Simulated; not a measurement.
# Ir2Pt: from a guess to a relaxed structure, part 3 of 3

Aim: relax a trial structure of Ir2Pt and see where it ends.

DFT PBE, scalar-relativistic, plane waves, PAW. Earlier steps stand in the parts before.

### 4 Spin check on a coarse mesh

File input.yaml:

```yaml
crystal:
  lattice:
    - [2.7351444451, 0.0, 0.0]
    - [0.0, 2.7351444451, 0.0]
    - [0.0, 0.0, 6.3919434723]
  atoms:
    - { symbol: Ir, position: [0.0, 0.0, 0.1907034738], spin: 1.0 }
    - { symbol: Ir, position: [0.0, 0.0, 0.8092965262], spin: 1.0 }
    - { symbol: Pt, position: [0.5, 0.5, 0.5] }
basis:
  ecutwfc: 420
kpoints:
  mp_grid: { grid: [6, 6, 4] }
hamiltonian:
  xc: pbe
scf:
  occupations: { method: gaussian, width: 0.1 }
  lower_state_search: "off"
output:
  forces: true
  stress: true
  eigenvalues: true
  populations: true
magnetization:
  spin_polarized: true
```

Launch:

```sh
dft run input.yaml --threads 1 --pin off --max-ram 2560MiB --backend cpu --events-out ev --progress --plain --runs-dir out
```

Log (excerpt; [...] marks lines left out):

```text
[...]
SCF converged after 17 iterations
Magnetization: 0.0002 μB (26.0001 up, 25.9999 down)
Absolute magnetization: 0.0002 μB (∫|ρ↑−ρ↓|, with the PAW one-centre terms)
Spin contamination: 0.0000 ħ² per cell (⟨S²⟩ above its minimum at these occupations)
Per-site moments (μB) at R_I (Å): [(6.4624622654741e-5, 1.0056468052131966), (6.462462265480911e-5, 1.0056468052131966), (3.131839174311772e-5, 1.1282470836037501)]
[...]
--- Stress (GPa, compression-positive) ---
        0.033622       0.000000       0.000000
        0.000000       0.033622       0.000000
        0.000000       0.000000      -0.144910
  P = ⅓ Tr σ = -0.0259 GPa (-0.259 kbar)
--- Band table (eV; the first three rows and the last of 60) ---
[...]
--- Löwdin populations: 3 sites ---
  site symbol       q [e]    m [muB]
     0     Ir     16.8191     0.0001
     1     Ir     16.8191     0.0001
     2     Pt     17.8607     0.0000
  spilling = 0.009637 (of n_electrons = 52.000000)
```

Wall time 12 s (1 thread of Intel Xeon Platinum 8175M at 2.50GHz (Skylake/Cascade Lake), shared host); peak memory 0.4 GiB.

Site by site:

```csv
atom,Löwdin electrons
Ir1,16.82
Ir2,16.82
Pt3,17.86
```

The Löwdin counts miss 0.50 of the 52 electrons, which the atomic orbitals do not span, so they are no charges.

The same cell is solved with trial moments on Ir. The largest site moment that stays is 0.00 μB and the cell's total 0.00 μB. The workflow keeps spin only above 0.25 μB on a site, so the next run goes without spin.

### 5 Relaxation on the finer mesh

The end of the coarse run is made exact in the group found at a tolerance of 0.06 Å and reduced to its primitive cell.

File input.yaml:

```yaml
crystal:
  lattice:
    - [2.7351444451, 0.0, 0.0]
    - [0.0, 2.7351444451, 0.0]
    - [0.0, 0.0, 6.3919434723]
  atoms:
    - { symbol: Ir, position: [0.0, 0.0, 0.1907034738] }
    - { symbol: Ir, position: [0.0, 0.0, 0.8092965262] }
    - { symbol: Pt, position: [0.5, 0.5, 0.5] }
basis:
  ecutwfc: 420
kpoints:
  mp_grid: { grid: [16, 16, 8] }
hamiltonian:
  xc: pbe
scf:
  occupations: { method: gaussian, width: 0.1 }
output:
  forces: true
  stress: true
  eigenvalues: true
relax:
  adjacent_minimum: "off"
  f_tol: 0.01
  max_steps: 80
  cell: { stress_tol: 0.05 }
```

Launch:

```sh
dft run input.yaml --threads 1 --pin off --max-ram 2560MiB --backend cpu --events-out ev --progress --plain --runs-dir out
```

Log:

```text
Warning: RAYON_NUM_THREADS=1 ignored (pool sized by the plan → 1); use --threads N
[... 9 set-up lines as earlier in the session ...]
Crystal: 3 atoms, lattice volume = 47.818 Å³
Basis set: ecut = 420 eV, 961 PW (Γ), exchange–correlation on 40×40×90 points (8 copies of the dense FFT grid, shifted against one another)
Bands: 32, of which v1, the nominal top of the filled ones, is band 26 counted from 1 (25 counted from 0)
[... 1 set-up line as earlier in the session ...]
Space group: P4/mmm (ITA 123), of the structure as read, at distance tolerance 3.6e-5 Å
k-points: 225 of 2048
[... 8 set-up lines as earlier in the session ...]
SCF iter   1: F=—  HF=-36392.458464 eV  |F-HF|=—  |Δ(HF+E_count)|=         —  Δρ=9.70e-3  dr2=5.18e-2  ethr=1.77e-3  ⟨swp⟩=5.8  Hψ=26252  notcnv=0  defer=2
preconditioner: auto → Kerker (q_TF=auto, 2.767 Å⁻¹)  [metal: Δε(μ)=0.000 eV  Ē_g=7.737 eV  σ=0.100 eV  W_gap=0.00  n_scr=16 (ndim 8)  ℏωp=28.4 eV  f_vac=0.000  D(μ)=4.37/eV (n_scr^D=56)]
SCF iter   2: F=—  HF=-36392.458682 eV  |F-HF|=—  |Δ(HF+E_count)|=   2.18e-4  Δρ=5.18e-3  dr2=1.62e-2  ethr=9.96e-5  ⟨swp⟩=1.0  Hψ=9002  notcnv=0  defer=2
SCF iter   3: F=—  HF=-36392.458613 eV  |F-HF|=—  |Δ(HF+E_count)|=   6.94e-5  Δρ=6.50e-4  dr2=3.26e-4  ethr=3.12e-5  ⟨swp⟩=1.0  Hψ=7001  notcnv=0  defer=2
SCF iter   4: F=—  HF=-36392.458599 eV  |F-HF|=—  |Δ(HF+E_count)|=   1.33e-5  Δρ=1.37e-4  dr2=1.97e-5  ethr=6.27e-7  ⟨swp⟩=2.3  Hψ=9709  notcnv=0  defer=2
SCF iter   5: F=—  HF=-36392.458620 eV  |F-HF|=—  |Δ(HF+E_count)|=   2.07e-5  Δρ=3.61e-5  dr2=6.39e-7  ethr=3.79e-8  ⟨swp⟩=1.4  Hψ=7407  notcnv=0  defer=2
SCF iter   6: F=-36392.458620 eV  HF=-36392.458620 eV  |F-HF|=1.10e-8  |Δ(HF+E_count)|=   4.20e-8  Δρ=8.18e-6  dr2=3.23e-8  ethr=1.92e-10  ⟨swp⟩=7.2  Hψ=26970  notcnv=0
SCF 1 converged in 6 iterations: F = -36392.458620 eV  dr2 = 3.23e-8
relax step   1: F+E_penalty+E_count = -36392.45861998 eV  Δ(F+E_penalty+E_count) = +0.000e0 eV  max|allowed force component| = 1.315e-1 eV/Å  Δτ_max = 0.0000 Å  P = -0.507 GPa  Ω = 47.818 Å³  (6 SCF iters, dr2 threshold 1.00e-7 eV, accepted)
Crystal: 3 atoms, lattice volume = 47.415 Å³
Basis set: ecut = 420 eV, 945 PW (Γ), exchange–correlation on 40×40×90 points (8 copies of the dense FFT grid, shifted against one another)
[... 2 set-up lines as earlier in the session ...]
iter 1 solved again at ethr=9.67e-6 eV; its pass at ethr=3.10e-3 eV (dr2=5.03e-3 eV) is discarded
SCF iter   1: F=—  HF=-36392.470600 eV  |F-HF|=—  |Δ(HF+E_count)|=         —  Δρ=4.85e-3  dr2=5.07e-3  ethr=9.67e-6  ⟨swp⟩=1.2  Hψ=37707  notcnv=0
preconditioner: auto → Kerker (q_TF=auto, 2.771 Å⁻¹)  [metal: Δε(μ)=0.005 eV  Ē_g=7.773 eV  σ=0.100 eV  W_gap=0.03  n_scr=16 (ndim 8)  ℏωp=28.5 eV  f_vac=0.000  D(μ)=4.46/eV (n_scr^D=56)]
SCF iter   2: F=—  HF=-36392.469900 eV  |F-HF|=—  |Δ(HF+E_count)|=   6.99e-4  Δρ=2.56e-3  dr2=1.31e-3  ethr=9.67e-6  ⟨swp⟩=1.0  Hψ=7200  notcnv=0
SCF iter   3: F=—  HF=-36392.469627 eV  |F-HF|=—  |Δ(HF+E_count)|=   2.73e-4  Δρ=2.46e-4  dr2=3.71e-5  ethr=2.51e-6  ⟨swp⟩=2.5  Hψ=10062  notcnv=0
SCF iter   4: F=—  HF=-36392.469655 eV  |F-HF|=—  |Δ(HF+E_count)|=   2.77e-5  Δρ=6.04e-5  dr2=3.36e-6  ethr=7.14e-8  ⟨swp⟩=2.0  Hψ=9364  notcnv=0
iter 5 did not close the SCF: its close was put off for the readings that it lacked (scf_convergence_deferred on its scf_iter line)
SCF iter   5: F=-36392.469654 eV  HF=-36392.469654 eV  |F-HF|=1.07e-7  |Δ(HF+E_count)|=   5.37e-7  Δρ=1.48e-5  dr2=2.19e-7  ethr=6.46e-9  ⟨swp⟩=2.0  Hψ=9405  notcnv=0
SCF iter   6: F=-36392.469654 eV  HF=-36392.469654 eV  |F-HF|=5.30e-9  |Δ(HF+E_count)|=   4.98e-9  Δρ=4.71e-6  dr2=1.78e-8  ethr=4.21e-10  ⟨swp⟩=2.6  Hψ=24074  notcnv=0
the search or the solves at the SCF's close seem to have found levels that the self-consistency loop had missed (the run counts 1). By its estimate they hold under 1e-12 electrons; where the run keeps them, the occupations were computed again with them
SCF 2 converged in 6 iterations: F = -36392.469654 eV  dr2 = 1.78e-8
relax step   2: F+E_penalty+E_count = -36392.46965411 eV  Δ(F+E_penalty+E_count) = -1.103e-2 eV  max|allowed force component| = 5.858e-3 eV/Å  Δτ_max = 0.0193 Å  P = +1.104 GPa  Ω = 47.415 Å³  energy of the carried Pulay correction = +1.848e-4 eV  (6 SCF iters, dr2 threshold 3.00e-7 eV, accepted)
Crystal: 3 atoms, lattice volume = 47.967 Å³
iter 1 solved again at ethr=2.56e-5 eV; its pass at ethr=3.10e-3 eV (dr2=1.33e-2 eV) is discarded
SCF iter   1: F=—  HF=-36392.468489 eV  |F-HF|=—  |Δ(HF+E_count)|=         —  Δρ=3.07e-3  dr2=1.35e-2  ethr=2.56e-5  ⟨swp⟩=1.0  Hψ=31800  notcnv=0
preconditioner: auto → Kerker (q_TF=auto, 2.765 Å⁻¹)  [metal: Δε(μ)=0.006 eV  Ē_g=7.669 eV  σ=0.100 eV  W_gap=0.03  n_scr=16 (ndim 8)  ℏωp=28.4 eV  f_vac=0.000  D(μ)=4.46/eV (n_scr^D=56)]
SCF iter   2: F=—  HF=-36392.467752 eV  |F-HF|=—  |Δ(HF+E_count)|=   7.37e-4  Δρ=1.54e-3  dr2=4.12e-3  ethr=2.56e-5  ⟨swp⟩=1.0  Hψ=7200  notcnv=0
SCF iter   3: F=—  HF=-36392.467448 eV  |F-HF|=—  |Δ(HF+E_count)|=   3.04e-4  Δρ=2.73e-4  dr2=1.41e-4  ethr=7.92e-6  ⟨swp⟩=1.0  Hψ=7200  notcnv=0
SCF iter   4: F=—  HF=-36392.467464 eV  |F-HF|=—  |Δ(HF+E_count)|=   1.59e-5  Δρ=5.86e-5  dr2=7.15e-6  ethr=2.71e-7  ⟨swp⟩=1.3  Hψ=7363  notcnv=0
iter 5 did not close the SCF: its close was put off for the readings that it lacked (scf_convergence_deferred on its scf_iter line)
SCF iter   5: F=-36392.467463 eV  HF=-36392.467463 eV  |F-HF|=9.88e-8  |Δ(HF+E_count)|=   6.41e-7  Δρ=1.78e-5  dr2=2.08e-7  ethr=1.38e-8  ⟨swp⟩=1.6  Hψ=7560  notcnv=0
SCF iter   6: F=-36392.467463 eV  HF=-36392.467463 eV  |F-HF|=2.66e-9  |Δ(HF+E_count)|=   2.38e-9  Δρ=5.19e-6  dr2=1.62e-8  ethr=4.01e-10  ⟨swp⟩=2.8  Hψ=24380  notcnv=0
the search or the solves at the SCF's close seem to have found levels that the self-consistency loop had missed (the run counts 1). By its estimate they hold under 1e-12 electrons; where the run keeps them, the occupations were computed again with them
SCF 3 converged in 6 iterations: F = -36392.467463 eV  dr2 = 1.62e-8
relax step   3: F+E_penalty+E_count = -36392.46746293 eV  Δ(F+E_penalty+E_count) = +2.191e-3 eV  max|allowed force component| = 6.160e-2 eV/Å  Δτ_max = 0.0042 Å  P = -2.015 GPa  Ω = 47.967 Å³  energy of the carried Pulay correction = -6.797e-5 eV  (6 SCF iters, dr2 threshold 3.00e-7 eV, rejected (line search))
Crystal: 3 atoms, lattice volume = 47.616 Å³
iter 1 solved again at ethr=1.43e-5 eV; its pass at ethr=3.10e-3 eV (dr2=7.43e-3 eV) is discarded
SCF iter   1: F=—  HF=-36392.470847 eV  |F-HF|=—  |Δ(HF+E_count)|=         —  Δρ=2.41e-3  dr2=7.53e-3  ethr=1.43e-5  ⟨swp⟩=2.1  Hψ=30939  notcnv=0
preconditioner: auto → Kerker (q_TF=auto, 2.769 Å⁻¹)  [metal: Δε(μ)=0.004 eV  Ē_g=7.737 eV  σ=0.100 eV  W_gap=0.02  n_scr=16 (ndim 8)  ℏωp=28.5 eV  f_vac=0.000  D(μ)=4.60/eV (n_scr^D=56)]
SCF iter   2: F=—  HF=-36392.470426 eV  |F-HF|=—  |Δ(HF+E_count)|=   4.21e-4  Δρ=1.19e-3  dr2=2.18e-3  ethr=1.43e-5  ⟨swp⟩=1.0  Hψ=7200  notcnv=0
SCF iter   3: F=—  HF=-36392.470253 eV  |F-HF|=—  |Δ(HF+E_count)|=   1.74e-4  Δρ=2.17e-4  dr2=9.53e-5  ethr=4.20e-6  ⟨swp⟩=1.0  Hψ=7200  notcnv=0
SCF iter   4: F=—  HF=-36392.470265 eV  |F-HF|=—  |Δ(HF+E_count)|=   1.20e-5  Δρ=4.52e-5  dr2=2.84e-6  ethr=1.83e-7  ⟨swp⟩=1.0  Hψ=7203  notcnv=0
SCF iter   5: F=—  HF=-36392.470267 eV  |F-HF|=—  |Δ(HF+E_count)|=   2.75e-6  Δρ=1.06e-5  dr2=9.78e-8  ethr=5.47e-9  ⟨swp⟩=1.8  Hψ=7896  notcnv=0
SCF iter   6: F=—  HF=-36392.470267 eV  |F-HF|=—  |Δ(HF+E_count)|=   2.01e-8  Δρ=3.91e-6  dr2=1.16e-8  ethr=1.88e-10  ⟨swp⟩=2.1  Hψ=9810  notcnv=0
SCF iter   7: F=—  HF=-36392.470267 eV  |F-HF|=—  |Δ(HF+E_count)|=   1.50e-9  Δρ=1.12e-6  dr2=6.51e-10  ethr=2.24e-11  ⟨swp⟩=2.0  Hψ=10032  notcnv=0
SCF iter   8: F=—  HF=-36392.470267 eV  |F-HF|=—  |Δ(HF+E_count)|=  8.00e-11  Δρ=2.82e-7  dr2=5.29e-11  ethr=1.25e-12  ⟨swp⟩=2.3  Hψ=10669  notcnv=0
SCF iter   9: F=-36392.470267 eV  HF=-36392.470267 eV  |F-HF|=2.18e-11  |Δ(HF+E_count)|=  7.28e-12  Δρ=8.36e-8  dr2=3.10e-12  ethr=1.00e-12  ⟨swp⟩=5.2  Hψ=28543  notcnv=0
SCF 4 converged in 9 iterations: F = -36392.470267 eV  dr2 = 3.10e-12
relax step   4: F+E_penalty+E_count = -36392.47026728 eV  Δ(F+E_penalty+E_count) = -6.132e-4 eV  max|allowed force component| = 4.701e-4 eV/Å  Δτ_max = 0.0004 Å  P = -0.019 GPa  Ω = 47.616 Å³  energy of the carried Pulay correction = +9.252e-5 eV  (9 SCF iters, accepted)
Initial wavefunctions: pseudopotential atomic-orbital guess (no wavefunctions were taken with the density)
iter 1 solved again at ethr=4.76e-8 eV; its pass at ethr=3.10e-3 eV (dr2=2.48e-5 eV) is discarded
SCF iter   1: F=—  HF=-36392.470148 eV  |F-HF|=—  |Δ(HF+E_count)|=         —  Δρ=1.32e-4  dr2=3.54e-7  ethr=4.76e-8  ⟨swp⟩=3.8  Hψ=44341  notcnv=0
preconditioner: auto → Kerker (q_TF=auto, 2.769 Å⁻¹)  [metal: Δε(μ)=0.002 eV  Ē_g=7.740 eV  σ=0.100 eV  W_gap=0.01  n_scr=16 (ndim 8)  ℏωp=28.5 eV  f_vac=0.000  D(μ)=4.51/eV (n_scr^D=56)]
SCF iter   2: F=—  HF=-36392.470190 eV  |F-HF|=—  |Δ(HF+E_count)|=   4.18e-5  Δρ=6.67e-5  dr2=8.24e-8  ethr=6.81e-10  ⟨swp⟩=2.0  Hψ=9737  notcnv=0
SCF iter   3: F=—  HF=-36392.470195 eV  |F-HF|=—  |Δ(HF+E_count)|=   4.70e-6  Δρ=3.78e-6  dr2=1.21e-9  ethr=1.58e-10  ⟨swp⟩=2.3  Hψ=12855  notcnv=0
iter 4 did not close the SCF: its close was put off for the readings that it lacked (scf_convergence_deferred on its scf_iter line)
SCF iter   4: F=-36392.470195 eV  HF=-36392.470195 eV  |F-HF|=1.46e-11  |Δ(HF+E_count)|=   1.01e-8  Δρ=3.14e-7  dr2=1.68e-11  ethr=2.33e-12  ⟨swp⟩=2.4  Hψ=11294  notcnv=0
iter 5 did not close the SCF: its close was put off for the readings that it lacked (scf_convergence_deferred on its scf_iter line)
SCF iter   5: F=-36392.470195 eV  HF=-36392.470195 eV  |F-HF|=7.28e-12  |Δ(HF+E_count)|=  2.18e-11  Δρ=7.55e-8  dr2=1.73e-12  ethr=1.00e-12  ⟨swp⟩=1.0  Hψ=7200  notcnv=0
iter 6 did not close the SCF: its close was put off for the readings that it lacked (scf_convergence_deferred on its scf_iter line)
SCF iter   6: F=-36392.470195 eV  HF=-36392.470195 eV  |F-HF|=1.46e-11  |Δ(HF+E_count)|=  7.28e-12  Δρ=1.49e-8  dr2=2.29e-13  ethr=1.00e-12  ⟨swp⟩=1.0  Hψ=7200  notcnv=0
iter 7 did not close the SCF: its close was put off for the readings that it lacked (scf_convergence_deferred on its scf_iter line)
SCF iter   7: F=-36392.470195 eV  HF=-36392.470195 eV  |F-HF|=2.18e-11  |Δ(HF+E_count)|=    0.00e0  Δρ=4.40e-9  dr2=3.27e-14  ethr=1.00e-12  ⟨swp⟩=1.0  Hψ=7200  notcnv=0
SCF iter   8: F=-36392.470195 eV  HF=-36392.470195 eV  |F-HF|=7.28e-12  |Δ(HF+E_count)|=  2.18e-11  Δρ=1.42e-9  dr2=1.47e-15  ethr=1.00e-12  ⟨swp⟩=2.5  Hψ=18868  notcnv=0
SCF 5 converged in 8 iterations: F = -36392.470195 eV  dr2 = 1.47e-15
relax step   5: F+E_penalty+E_count = -36392.47019496 eV  Δ(F+E_penalty+E_count) = +7.233e-5 eV  max|allowed force component| = 3.454e-4 eV/Å  Δτ_max = 0.0000 Å  P = -0.017 GPa  Ω = 47.616 Å³  stress off target by 2.83e-2 GPa  SCF on the basis re-selected at this cell (its energy is not comparable with the rows above)  (8 SCF iters)
basis re-selected at this cell: Δ(F+E_penalty+E_count) = +7.233e-5 eV, ΔP = +0.002 GPa vs the last step (what re-selecting the basis moved, of the pressure what is left beyond the Pulay correction that the steps carried, after the strain that the cell walked since its last selection, with what the two solves' SCF thresholds leave and, on support functions, any second-order correction that the steps lacked; it is no measure of the basis error at this ecutwfc). This SCF's stress stands 2.83e-2 GPa from its target on what of the cell is left free (relax.cell.stress_tol is 5.00e-2 GPa) and its largest allowed force component is 3.45e-4 eV/Å (relax.f_tol is 1.00e-2 eV/Å): within both
SCF converged after 8 iterations
Free energy (F): -36392.470195 eV
Harris-Foulkes:  -36392.470195 eV  (|F-HF|=7.28e-12)
Internal energy: -36392.447637 eV  (E = F + TS)
E sigma→0 (E₀):  -36392.458916 eV
Entropy (-TS):   -0.022558 eV (-7.519 meV/atom)
Fermi energy:    22.189092 eV
--- Per-component energies (eV) ---
  E_band       = -423.938652
  E_kinetic    = 1880.879667
  E_local      = -4162.655374  (includes V_loc(G=0)·N_el)
  E_nonlocal   = 346.178142
  E_hartree    = 1582.489751
  E_xc         = -796.012583
  E_vxc        = -900.711592  (∫ρ·V_xc dr)
  E_paw        = -27900.967844  (= ΣΔE_a)
  E_vpaw       = -752.609301  (= ΣTr[D̂ρ^β])
  E_aug_tail   = 0.000303  (compensation charges beyond the density's cutoff)
  E_ewald      = -7342.359699
  E_smearing   = -0.022558  (= −TS)
  E_closure    = 0.000000  (closes the sum)
  Σ components = -36392.470195   (vs F -36392.470195, Δ=0.00e0)
--- Forces (eV/Å), atoms counted from 1 ---
  atom   1  Ir     0.00000000     0.00000000     0.00034540
  atom   2  Ir    -0.00000000     0.00000000    -0.00034540
  atom   3  Pt    -0.00000000    -0.00000000     0.00000000
  max |Σ_I F_I| component: 1.11e-27 eV/Å
--- Stress (GPa, compression-positive) ---
       -0.028287      -0.000000      -0.000000
       -0.000000      -0.028287      -0.000000
       -0.000000      -0.000000       0.005345
  P = ⅓ Tr σ = -0.0171 GPa (-0.171 kbar)
--- Band table (eV; the first three rows and the last of 225) ---
  k-point 0: bands = ["-76.6920", "-70.1521", "-70.1063", "-30.9093", "-30.7765", "-30.7765", "-27.4848", "-26.8791", "-26.7405", "-26.7405", "-26.6842", "-26.6842", "12.1283", "14.9106", "15.6279", "15.6800", "17.4123", "17.5714", "18.1514", "19.2334", "19.2334", "19.7216", "20.2320", "20.2320", "20.9560", "21.0340", "22.8192", "22.8770", "23.2708", "23.2708", "33.2251", "34.6466"]
  k-point 1: bands = ["-76.6920", "-70.1521", "-70.1062", "-30.9094", "-30.7765", "-30.7765", "-27.4829", "-26.8809", "-26.7407", "-26.7407", "-26.6840", "-26.6840", "12.1992", "14.8814", "15.5693", "15.6417", "17.2628", "17.7103", "17.9827", "19.1402", "19.1402", "19.7979", "20.4053", "20.4053", "21.0361", "21.2461", "22.7651", "22.9294", "23.1602", "23.1602", "32.2719", "34.8712"]
  k-point 2: bands = ["-76.6920", "-70.1522", "-70.1062", "-30.9098", "-30.7765", "-30.7765", "-27.4782", "-26.8854", "-26.7412", "-26.7412", "-26.6835", "-26.6835", "12.3991", "14.6885", "15.4246", "15.6772", "17.0739", "17.6383", "17.8713", "18.9775", "18.9775", "19.9761", "20.8025", "20.8025", "21.0412", "21.8890", "22.6998", "22.8536", "22.8536", "22.9903", "30.9981", "35.3684"]
  k-point 224: bands = ["-76.6609", "-70.1075", "-70.0623", "-31.0657", "-31.0657", "-30.8393", "-27.3924", "-27.1212", "-27.1212", "-27.0505", "-27.0505", "-26.8181", "15.3181", "15.6864", "15.6864", "16.1492", "16.5326", "18.2687", "19.2895", "19.2895", "19.7860", "19.7860", "21.4762", "22.6978", "24.0836", "24.2791", "24.4574", "27.6891", "27.6891", "28.7345", "28.7345", "30.7304"]
--- Relaxed structure (4 steps of the walk, 3 accepted, 1 SCFs on fresh bases) ---
  F+E_penalty+E_count = -36392.47019496 eV   max|allowed force component| = 3.454e-4 eV/Å   (the final SCF, on the basis selected at the relaxed cell)
  cell:  # Å, volume = 47.6162 Å³
    - [2.709599582447138, 7.256484473272415e-35, 0.0]
    - [7.256484473272415e-35, 2.709599582447138, 0.0]
    - [0.0, 0.0, 6.485509067840618]
  atoms:
    - { symbol: Ir, position: [-1.7488942324474833e-35, 2.2462861701160332e-36, 0.18775632722125762] }
    - { symbol: Ir, position: [-1.7420178462124343e-35, 2.177522307765543e-36, 0.8122436727787424] }
    - { symbol: Pt, position: [0.5, 0.5, 0.5000000000000001] }
```

Wall time 2 min (1 thread of Intel Xeon Platinum 8175M at 2.50GHz (Skylake/Cascade Lake), shared host); peak memory 0.58 GiB.

Relaxation path:

| step | energy from step 1 (eV/cell) | largest force component (eV/Å) | pressure (GPa) | volume (Å³) |
| --- | --- | --- | --- | --- |
| 1 | 0.0000 | 0.1315 | -0.51 | 47.82 |
| 2 | -0.0110 | 0.0059 | 1.10 | 47.42 |
| 3 | -0.0088 | 0.0616 | -2.02 | 47.97 |
| 4 | -0.0116 | 0.0005 | -0.02 | 47.62 |
| 5 | -0.0116 | 0.0003 | -0.02 | 47.62 |

Step 1 is the start. Step 5 repeats the geometry before it on a plane-wave basis chosen anew for that cell, so its energy need not be comparable with the rows above. Step 3 was tried and not accepted.

|  | before | after | change |
| --- | --- | --- | --- |
| a (Å) | 2.735 | 2.710 | -0.9 % |
| b (Å) | 2.735 | 2.710 | -0.9 % |
| c (Å) | 6.392 | 6.486 | +1.5 % |
| volume (Å³/atom) | 15.94 | 15.87 | -0.4 % |
| shortest distance (Å) | 2.438 | 2.435 | -0.1 % |
| space group (0.01 Å) | P4/mmm | P4/mmm | same |

Forces and stress were held to the start's 16 operations: a distortion of lower symmetry was not tested.

### 6 Summary of results

What follows sums up all 3 parts. Changes of volume or cell count from the first structure of part 1.

| quantity | value |
| --- | --- |
| symmetry at the end (tolerance 0.05 Å) | space group P4/mmm (No. 123) |
| conventional cell | a = 2.710 Å, b = 2.710 Å, c = 6.486 Å, α = 90.00°, β = 90.00°, γ = 90.00° |
| volume | 15.87 Å³/atom |
| energy over the elements | +0.39 eV/atom |
| gap on the mesh | none (metal) |

**Reading.** The space group P4/mmm (No. 123) is kept, and the volume per atom shrinks by 2.4 % from the first guess. The formation energy is positive, so the separate elements lie lower. No finished test with a distortion of lower symmetry is shown, so the end may be a saddle point. The runs treat Ir, Pt without spin-orbit coupling. Other magnetic orders were not searched.
